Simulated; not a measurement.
# ThH2 (I4/mmm): the equilibrium volume, part 2 of 2

At what volume is ThH2 (I4/mmm) free of pressure?

DFT PBEsol, scalar-relativistic, plane waves, PAW. The steps go on from the part before.

### 7 The same volume on a finer mesh, shape and atoms relaxed

The input, input.yaml:

```yaml
crystal:
  lattice:
    - [-2.0018028673, 2.0018028673, 2.4925014502]
    - [2.0018028673, -2.0018028673, 2.4925014502]
    - [2.0018028673, 2.0018028673, -2.4925014502]
  atoms:
    - { symbol: Th, position: [0.0, 0.0, 0.0] }
    - { symbol: H, position: [0.75, 0.25, 0.5] }
    - { symbol: H, position: [0.25, 0.75, 0.5] }
basis:
  ecutwfc: 420
  ecutrho_ratio: 4
kpoints:
  mp_grid: { grid: [12, 12, 12] }
hamiltonian:
  xc: pbesol
scf:
  occupations: { method: gaussian, width: 0.05 }
output:
  forces: true
  stress: true
  eigenvalues: true
relax:
  f_tol: 0.01
  max_steps: 40
  cell: { stress_tol: 0.1, fix: [volume] }
```

Started as:

```console
dft run input.yaml --threads 4 --pin off --max-ram 8192MiB --backend cpu --events-out ev --progress --plain --runs-dir out
```

Standard output:

```text
Warning: RAYON_NUM_THREADS=4 ignored (pool sized by the plan → 4); use --threads N
Engine: dft, aarch64-unknown-linux-gnu
Pseudopotentials: kind: paw
Pseudopotential: Th, paw, valence charge 12, recommended cutoff 420 eV (normal), Th.paw
Pseudopotential: H, paw, valence charge 1, recommended cutoff 420 eV (normal), H.paw
Functional definition: PBEsol
  exchange = pbesol_x
  correlation = pbesol_c
Crystal: 3 atoms, lattice volume = 39.952 Å³
Basis set: ecut = 420 eV, 797 PW (Γ), exchange–correlation on 54×54×54 points (8 copies of the dense FFT grid, shifted against one another)
Bands: 11, of which v1, the nominal top of the filled ones, is band 7 counted from 1 (6 counted from 0)
Symmetry: 16 space group operations
Space group: I4/mmm (ITA 139), of the structure as read, at distance tolerance 3.4e-5 Å
k-points: 163 of 1728
Non-local potential: Th, projectors of the file, l = 0: 3, l = 1: 2, l = 2: 2, l = 3: 3
Non-local potential: H, projectors of the file, l = 0: 2, l = 1: 1
PAW form: soft (Blöchl's): semilocal exchange-correlation on the pseudo side does not see the compensation charge
PAW frozen core: Th, regenerated for the run's functional, and the local potential with it (the file was generated under x = pbe(κ = 0.804, μ = 0.2195149727645171), c = pbe(β = 0.06672455060314922))
PAW one-centre angular grid: Th, 590 points (default); XC on 64 Gauss nodes
PAW one-centre angular grid: H, 110 points (default); XC on 64 Gauss nodes
Initial density: superposition of atomic densities (neutral atoms: chi_scale 0, normalization atom), corrected by the library's trained network
Initial wavefunctions: pseudopotential atomic-orbital guess
Functional: x = pbesol(κ = 0.804, μ = 0.12345679012345678), c = pbesol(β = 0.046)
SCF iter   1: F=—  HF=-13088.960028 eV  |F-HF|=—  |Δ(HF+E_count)|=         —  Δρ=7.28e-3  dr2=1.47e-2  ethr=1.77e-3  ⟨swp⟩=4.0  Hψ=8966  notcnv=0
preconditioner: auto → Kerker (q_TF=auto, 2.291 Å⁻¹)  [metal: Δε(μ)=0.015 eV  Ē_g=12.061 eV  σ=0.050 eV  W_gap=0.17  n_scr=12 (ndim 8)  ℏωp=20.4 eV  f_vac=0.000  D(μ)=1.10/eV (n_scr^D=12)]
SCF iter   2: F=—  HF=-13088.957174 eV  |F-HF|=—  |Δ(HF+E_count)|=   2.85e-3  Δρ=3.74e-3  dr2=4.11e-3  ethr=1.05e-4  ⟨swp⟩=1.7  Hψ=3327  notcnv=0
SCF iter   3: F=—  HF=-13088.956012 eV  |F-HF|=—  |Δ(HF+E_count)|=   1.16e-3  Δρ=3.82e-4  dr2=6.66e-5  ethr=2.93e-5  ⟨swp⟩=2.0  Hψ=2134  notcnv=0
SCF iter   4: F=—  HF=-13088.956005 eV  |F-HF|=—  |Δ(HF+E_count)|=   6.79e-6  Δρ=8.96e-5  dr2=3.22e-6  ethr=4.76e-7  ⟨swp⟩=2.4  Hψ=2575  notcnv=0
SCF iter   5: F=—  HF=-13088.956004 eV  |F-HF|=—  |Δ(HF+E_count)|=   3.50e-7  Δρ=1.85e-5  dr2=2.26e-7  ethr=2.30e-8  ⟨swp⟩=1.6  Hψ=2319  notcnv=0
SCF iter   6: F=-13088.956004 eV  HF=-13088.956004 eV  |F-HF|=2.20e-10  |Δ(HF+E_count)|=   5.69e-8  Δρ=4.33e-6  dr2=6.61e-9  ethr=7.14e-10  ⟨swp⟩=5.9  Hψ=8654  notcnv=0
SCF 1 converged in 6 iterations: F = -13088.956004 eV  dr2 = 6.61e-9
relax step   1: F+E_penalty+E_count = -13088.95600435 eV  Δ(F+E_penalty+E_count) = +0.000e0 eV  max|allowed force component| = 4.518e-20 eV/Å  Δτ_max = 0.0000 Å  P = -0.945 GPa  Ω = 39.952 Å³  fix = [volume]  reactions: volume -0.945 GPa  (6 SCF iters, dr2 threshold 1.00e-7 eV, accepted)
Basis set: ecut = 420 eV, 781 PW (Γ), exchange–correlation on 54×54×54 points (8 copies of the dense FFT grid, shifted against one another)
Initial density: handed on by an earlier stage of this run
Initial wavefunctions: those handed on with the density
iter 1 solved again at ethr=1.26e-6 eV; its pass at ethr=3.10e-3 eV (dr2=1.77e-4 eV) is discarded
SCF iter   1: F=—  HF=-13088.960414 eV  |F-HF|=—  |Δ(HF+E_count)|=         —  Δρ=8.87e-4  dr2=1.70e-4  ethr=1.26e-6  ⟨swp⟩=2.2  Hψ=18001  notcnv=0
preconditioner: auto → Kerker (q_TF=auto, 2.291 Å⁻¹)  [metal: Δε(μ)=0.021 eV  Ē_g=12.083 eV  σ=0.050 eV  W_gap=0.23  n_scr=12 (ndim 8)  ℏωp=20.4 eV  f_vac=0.000  D(μ)=1.19/eV (n_scr^D=12)]
SCF iter   2: F=—  HF=-13088.960407 eV  |F-HF|=—  |Δ(HF+E_count)|=   7.31e-6  Δρ=5.07e-4  dr2=6.04e-5  ethr=1.21e-6  ⟨swp⟩=1.0  Hψ=1793  notcnv=0
SCF iter   3: F=—  HF=-13088.960405 eV  |F-HF|=—  |Δ(HF+E_count)|=   2.10e-6  Δρ=5.59e-5  dr2=1.49e-6  ethr=4.31e-7  ⟨swp⟩=1.1  Hψ=1841  notcnv=0
SCF iter   4: F=-13088.960404 eV  HF=-13088.960404 eV  |F-HF|=1.94e-8  |Δ(HF+E_count)|=   3.52e-7  Δρ=1.09e-5  dr2=5.50e-8  ethr=2.14e-9  ⟨swp⟩=6.1  Hψ=9388  notcnv=0
SCF 2 converged in 4 iterations: F = -13088.960404 eV  dr2 = 5.50e-8
relax step   2: F+E_penalty+E_count = -13088.96040425 eV  Δ(F+E_penalty+E_count) = -4.400e-3 eV  max|allowed force component| = 9.035e-20 eV/Å  Δτ_max = 0.0000 Å  P = -1.302 GPa  Ω = 39.952 Å³  energy of the carried Pulay correction = -6.070e-6 eV  fix = [volume]  reactions: volume -1.302 GPa  (4 SCF iters, dr2 threshold 3.00e-7 eV, accepted)
Basis set: ecut = 420 eV, 789 PW (Γ), exchange–correlation on 54×54×54 points (8 copies of the dense FFT grid, shifted against one another)
iter 1 solved again at ethr=1.57e-6 eV; its pass at ethr=3.10e-3 eV (dr2=2.20e-4 eV) is discarded
SCF iter   1: F=—  HF=-13088.962045 eV  |F-HF|=—  |Δ(HF+E_count)|=         —  Δρ=9.12e-4  dr2=2.11e-4  ethr=1.57e-6  ⟨swp⟩=2.2  Hψ=17690  notcnv=0
preconditioner: auto → Kerker (q_TF=auto, 2.291 Å⁻¹)  [metal: Δε(μ)=0.025 eV  Ē_g=12.076 eV  σ=0.050 eV  W_gap=0.27  n_scr=12 (ndim 8)  ℏωp=20.4 eV  f_vac=0.000  D(μ)=1.21/eV (n_scr^D=12)]
SCF iter   2: F=—  HF=-13088.962027 eV  |F-HF|=—  |Δ(HF+E_count)|=   1.81e-5  Δρ=5.27e-4  dr2=7.89e-5  ethr=1.51e-6  ⟨swp⟩=1.0  Hψ=1793  notcnv=0
SCF iter   3: F=—  HF=-13088.962019 eV  |F-HF|=—  |Δ(HF+E_count)|=   8.43e-6  Δρ=6.62e-5  dr2=2.39e-6  ethr=5.63e-7  ⟨swp⟩=1.3  Hψ=2044  notcnv=0
SCF iter   4: F=-13088.962018 eV  HF=-13088.962018 eV  |F-HF|=3.06e-8  |Δ(HF+E_count)|=   6.05e-7  Δρ=1.26e-5  dr2=8.52e-8  ethr=2.14e-9  ⟨swp⟩=6.2  Hψ=9483  notcnv=0
SCF 3 converged in 4 iterations: F = -13088.962018 eV  dr2 = 8.52e-8
relax step   3: F+E_penalty+E_count = -13088.96201824 eV  Δ(F+E_penalty+E_count) = -1.614e-3 eV  max|allowed force component| = 3.614e-20 eV/Å  Δτ_max = 0.0000 Å  P = -1.621 GPa  Ω = 39.952 Å³  energy of the carried Pulay correction = -1.127e-5 eV  fix = [volume]  reactions: volume -1.621 GPa  (4 SCF iters, dr2 threshold 3.00e-7 eV, accepted)
Basis set: ecut = 420 eV, 787 PW (Γ), exchange–correlation on 54×54×54 points (8 copies of the dense FFT grid, shifted against one another)
iter 1 solved again at ethr=9.49e-7 eV; its pass at ethr=3.10e-3 eV (dr2=1.33e-4 eV) is discarded
SCF iter   1: F=—  HF=-13088.962251 eV  |F-HF|=—  |Δ(HF+E_count)|=         —  Δρ=7.04e-4  dr2=1.23e-4  ethr=9.49e-7  ⟨swp⟩=2.4  Hψ=17380  notcnv=0
preconditioner: auto → Kerker (q_TF=auto, 2.291 Å⁻¹)  [metal: Δε(μ)=0.032 eV  Ē_g=12.080 eV  σ=0.050 eV  W_gap=0.35  n_scr=12 (ndim 8)  ℏωp=20.4 eV  f_vac=0.000  D(μ)=1.17/eV (n_scr^D=12)]
SCF iter   2: F=—  HF=-13088.962242 eV  |F-HF|=—  |Δ(HF+E_count)|=   9.30e-6  Δρ=4.05e-4  dr2=4.53e-5  ethr=8.77e-7  ⟨swp⟩=1.0  Hψ=1793  notcnv=0
SCF iter   3: F=—  HF=-13088.962237 eV  |F-HF|=—  |Δ(HF+E_count)|=   4.51e-6  Δρ=4.92e-5  dr2=1.31e-6  ethr=3.24e-7  ⟨swp⟩=1.2  Hψ=1936  notcnv=0
SCF iter   4: F=-13088.962237 eV  HF=-13088.962237 eV  |F-HF|=1.94e-8  |Δ(HF+E_count)|=   3.08e-7  Δρ=9.41e-6  dr2=5.02e-8  ethr=6.85e-10  ⟨swp⟩=3.6  Hψ=7812  notcnv=0
SCF 4 converged in 4 iterations: F = -13088.962237 eV  dr2 = 5.02e-8
relax step   4: F+E_penalty+E_count = -13088.96223688 eV  Δ(F+E_penalty+E_count) = -2.186e-4 eV  max|allowed force component| = 1.175e-19 eV/Å  Δτ_max = 0.0000 Å  P = -1.910 GPa  Ω = 39.952 Å³  energy of the carried Pulay correction = -1.544e-5 eV  fix = [volume]  reactions: volume -1.910 GPa  (4 SCF iters, dr2 threshold 9.60e-8 eV, accepted)
iter 1 solved again at ethr=1.46e-7 eV; its pass at ethr=3.10e-3 eV (dr2=2.04e-5 eV) is discarded
SCF iter   1: F=—  HF=-13088.962322 eV  |F-HF|=—  |Δ(HF+E_count)|=         —  Δρ=2.68e-4  dr2=1.69e-5  ethr=1.46e-7  ⟨swp⟩=2.9  Hψ=16777  notcnv=0
preconditioner: auto → Kerker (q_TF=auto, 2.291 Å⁻¹)  [metal: Δε(μ)=0.008 eV  Ē_g=12.087 eV  σ=0.050 eV  W_gap=0.09  n_scr=12 (ndim 8)  ℏωp=20.4 eV  f_vac=0.000  D(μ)=1.21/eV (n_scr^D=12)]
SCF iter   2: F=—  HF=-13088.962321 eV  |F-HF|=—  |Δ(HF+E_count)|=   1.15e-6  Δρ=1.53e-4  dr2=5.97e-6  ethr=1.21e-7  ⟨swp⟩=1.0  Hψ=1793  notcnv=0
SCF iter   3: F=—  HF=-13088.962320 eV  |F-HF|=—  |Δ(HF+E_count)|=   4.19e-7  Δρ=1.73e-5  dr2=1.43e-7  ethr=4.26e-8  ⟨swp⟩=1.9  Hψ=2136  notcnv=0
SCF iter   4: F=-13088.962320 eV  HF=-13088.962320 eV  |F-HF|=3.69e-9  |Δ(HF+E_count)|=   1.58e-8  Δρ=3.74e-6  dr2=7.26e-9  ethr=2.64e-10  ⟨swp⟩=5.2  Hψ=7277  notcnv=0
SCF 5 converged in 4 iterations: F = -13088.962320 eV  dr2 = 7.26e-9
relax step   5: F+E_penalty+E_count = -13088.96232040 eV  Δ(F+E_penalty+E_count) = -8.353e-5 eV  max|allowed force component| = 1.446e-19 eV/Å  Δτ_max = 0.0000 Å  P = -1.795 GPa  Ω = 39.952 Å³  energy of the carried Pulay correction = -1.384e-5 eV  fix = [volume]  reactions: volume -1.795 GPa  (4 SCF iters, dr2 threshold 3.69e-8 eV, accepted)
Initial wavefunctions: pseudopotential atomic-orbital guess (no wavefunctions were taken with the density)
iter 1 solved again at ethr=3.53e-8 eV; its pass at ethr=3.10e-3 eV (dr2=4.94e-6 eV) is discarded
SCF iter   1: F=—  HF=-13088.962484 eV  |F-HF|=—  |Δ(HF+E_count)|=         —  Δρ=1.57e-4  dr2=4.02e-7  ethr=3.53e-8  ⟨swp⟩=3.8  Hψ=15312  notcnv=0
preconditioner: auto → Kerker (q_TF=auto, 2.291 Å⁻¹)  [metal: Δε(μ)=0.009 eV  Ē_g=12.087 eV  σ=0.050 eV  W_gap=0.10  n_scr=12 (ndim 8)  ℏωp=20.4 eV  f_vac=0.000  D(μ)=1.21/eV (n_scr^D=12)]
SCF iter   2: F=—  HF=-13088.962487 eV  |F-HF|=—  |Δ(HF+E_count)|=   3.07e-6  Δρ=8.04e-5  dr2=1.11e-7  ethr=2.87e-9  ⟨swp⟩=1.4  Hψ=1908  notcnv=0
SCF iter   3: F=—  HF=-13088.962489 eV  |F-HF|=—  |Δ(HF+E_count)|=   1.08e-6  Δρ=1.44e-6  dr2=2.26e-10  ethr=7.91e-10  ⟨swp⟩=2.0  Hψ=2123  notcnv=0
SCF iter   4: F=-13088.962489 eV  HF=-13088.962489 eV  |F-HF|=1.27e-11  |Δ(HF+E_count)|=  2.18e-10  Δρ=2.44e-7  dr2=3.47e-11  ethr=1.00e-12  ⟨swp⟩=5.9  Hψ=8182  notcnv=0
SCF 6 converged in 4 iterations: F = -13088.962489 eV  dr2 = 3.47e-11
relax step   6: F+E_penalty+E_count = -13088.96248851 eV  Δ(F+E_penalty+E_count) = -1.681e-4 eV  max|allowed force component| = 1.626e-19 eV/Å  Δτ_max = 0.0000 Å  P = -1.791 GPa  Ω = 39.952 Å³  fix = [volume]  reactions: volume -1.791 GPa  stress off target by 4.11e-2 GPa on what of the cell is left free  SCF on the basis re-selected at this cell (its energy is not comparable with the rows above)  (4 SCF iters)
basis re-selected at this cell: Δ(F+E_penalty+E_count) = -1.681e-4 eV, ΔP = +0.003 GPa vs the last step (what re-selecting the basis moved, of the pressure what is left beyond the Pulay correction that the steps carried, after the strain that the cell walked since its last selection, with what the two solves' SCF thresholds leave and, on support functions, any second-order correction that the steps lacked; it is no measure of the basis error at this ecutwfc). This SCF's stress stands 4.11e-2 GPa from its target on what of the cell is left free (relax.cell.stress_tol is 1.00e-1 GPa) and its largest allowed force component is 1.63e-19 eV/Å (relax.f_tol is 1.00e-2 eV/Å): within both
SCF converged after 4 iterations
Free energy (F): -13088.962489 eV
Harris-Foulkes:  -13088.962489 eV  (|F-HF|=1.27e-11)
Internal energy: -13088.960973 eV  (E = F + TS)
E sigma→0 (E₀):  -13088.961731 eV
Entropy (-TS):   -0.001515 eV (-0.505 meV/atom)
Fermi energy:    13.111128 eV
--- Per-component energies (eV) ---
  E_band       = -25.621700
  E_kinetic    = 252.388476
  E_local      = -371.396740  (includes V_loc(G=0)·N_el)
  E_nonlocal   = 160.922687
  E_hartree    = 91.136093
  E_xc         = -404.721221
  E_vxc        = -202.196014  (∫ρ·V_xc dr)
  E_paw        = -11873.826453  (= ΣΔE_a)
  E_vpaw       = -47.609981  (= ΣTr[D̂ρ^β])
  E_aug_tail   = -0.002362  (compensation charges beyond the density's cutoff)
  E_ewald      = -943.598781
  E_core_change = 0.137329  (= ΣΔE_core)
  E_smearing   = -0.001515  (= −TS)
  E_closure    = 0.000000  (closes the sum)
  Σ components = -13088.962489   (vs F -13088.962489, Δ=0.00e0)
--- Forces (eV/Å), atoms counted from 1 ---
  atom   1  Th     0.00000000    -0.00000000    -0.00000000
  atom   2  H      0.00000000     0.00000000    -0.00000000
  atom   3  H     -0.00000000     0.00000000     0.00000000
  max |Σ_I F_I| component: 1.08e-19 eV/Å
--- Stress (GPa, compression-positive) ---
       -1.770714       0.000000       0.000000
        0.000000      -1.770714      -0.000000
        0.000000      -0.000000      -1.832390
  P = ⅓ Tr σ = -1.7913 GPa (-17.913 kbar)
--- Band table (eV; the first three rows and the last of 163) ---
  k-point 0: bands = ["-26.8327", "-4.1022", "-4.1022", "-4.0412", "4.9331", "9.4987", "13.0763", "13.0763", "14.1717", "14.1717", "14.2798"]
  k-point 1: bands = ["-26.8246", "-4.2377", "-4.1156", "-4.0798", "5.2142", "9.2676", "13.2378", "13.3523", "13.7480", "13.9796", "14.5509"]
  k-point 2: bands = ["-26.8024", "-4.5798", "-4.1832", "-4.1520", "5.9775", "8.7661", "12.8939", "13.6573", "13.8823", "13.9432", "14.8339"]
  k-point 162: bands = ["-26.6548", "-5.4210", "-4.8635", "-4.8635", "6.1819", "10.2046", "10.6716", "14.4124", "14.5281", "14.5281", "15.5355"]
--- Relaxed structure (5 steps of the walk, 5 accepted, 1 SCFs on fresh bases) ---
  F+E_penalty+E_count = -13088.96248851 eV   max|allowed force component| = 1.626e-19 eV/Å   (the final SCF, on the basis selected at the relaxed cell)
  cell:  # Å, volume = 39.9520 Å³
    - [-2.0406973305317893, 2.0406973305317893, 2.3983957221266725]
    - [2.0406973305317893, -2.0406973305317893, 2.3983957221266725]
    - [2.0406973305317893, 2.0406973305317893, -2.3983957221266725]
  atoms:
    - { symbol: Th, position: [3.619219271745737e-35, -3.3236529602078176e-36, 3.2868539757249543e-35] }
    - { symbol: H, position: [0.7499999999999998, 0.25000000000000006, 0.4999999999999999] }
    - { symbol: H, position: [0.25000000000000006, 0.7499999999999998, 0.4999999999999999] }
```

Run time: 8.2 s. Hardware: 4 threads of Arm Neoverse V1, shared host; peak memory 0.41 GiB.

Step by step:

```
step  energy from step 1 (meV/atom)  largest force component (eV/Å)  pressure (GPa)  volume (Å³/atom)
   1                            0.0                           0.000           -0.94            13.317
   2                           -1.5                           0.000           -1.30            13.317
   3                           -2.0                           0.000           -1.62            13.317
   4                           -2.1                           0.000           -1.91            13.317
   5                           -2.1                           0.000           -1.79            13.317
   6                           -2.2                           0.000           -1.79            13.317
```

Step 1 is the start. Step 6 repeats the geometry before it on a plane-wave basis chosen anew for the final cell, which shifts the energy by -0.1 meV/atom.

Read off: volume 13.317 Å³/atom, pressure -1.79 GPa, metallic.

### 8 The volume search in one table

```
step   level      mesh       relaxed  volume (Å³/atom)  pressure (GPa)
   2  PBEsol     6×6×6       nothing            15.385          -11.71
   3  PBEsol     6×6×6  shape, atoms            15.385          -11.34
   4  PBEsol     6×6×6  shape, atoms            14.616           -8.23
   5  PBEsol     6×6×6  shape, atoms            13.885           -4.56
   6  PBEsol     6×6×6  shape, atoms            13.317           -1.00
   7  PBEsol  12×12×12  shape, atoms            13.317           -1.79
```

How the cell compares, before and after:

| cell as typed | before | after | change |
| --- | --- | --- | --- |
| a (Å) | 3.952 | 3.752 | -5.0 % |
| b (Å) | 3.952 | 3.752 | -5.0 % |
| c (Å) | 3.952 | 3.752 | -5.0 % |
| α (°) | 115.43 | 114.11 | -1.32° |
| β (°) | 115.43 | 114.11 | -1.32° |
| γ (°) | 98.12 | 100.54 | +2.43° |
| volume (Å³/atom) | 15.385 | 13.317 | -13.4 % |
| shortest distance (Å) | 2.476 | 2.367 | -4.4 % |
| space group | I4/mmm | I4/mmm | same |

### 9 Results

What follows sums up all 2 parts. Changes of volume or cell count from the first structure of part 1.

| quantity | value |
| --- | --- |
| volume | 13.317 Å³/atom |
| pressure | -1.79 GPa |
| conventional cell | a = 4.081 Å, b = 4.081 Å, c = 4.797 Å, α = 90.00°, β = 90.00°, γ = 90.00° |
| gap on the mesh | none (metal) |

What this shows: From the first run shown, the volume went from 15.38 to 13.32 Å³/atom (-13.4 %) in 6 runs. The pressure is still -1.79 GPa there, so this is not yet the equilibrium volume. Spin–orbit coupling is left out, though the cell holds Th; in elements this heavy it can shift levels and gaps by tenths of an eV.
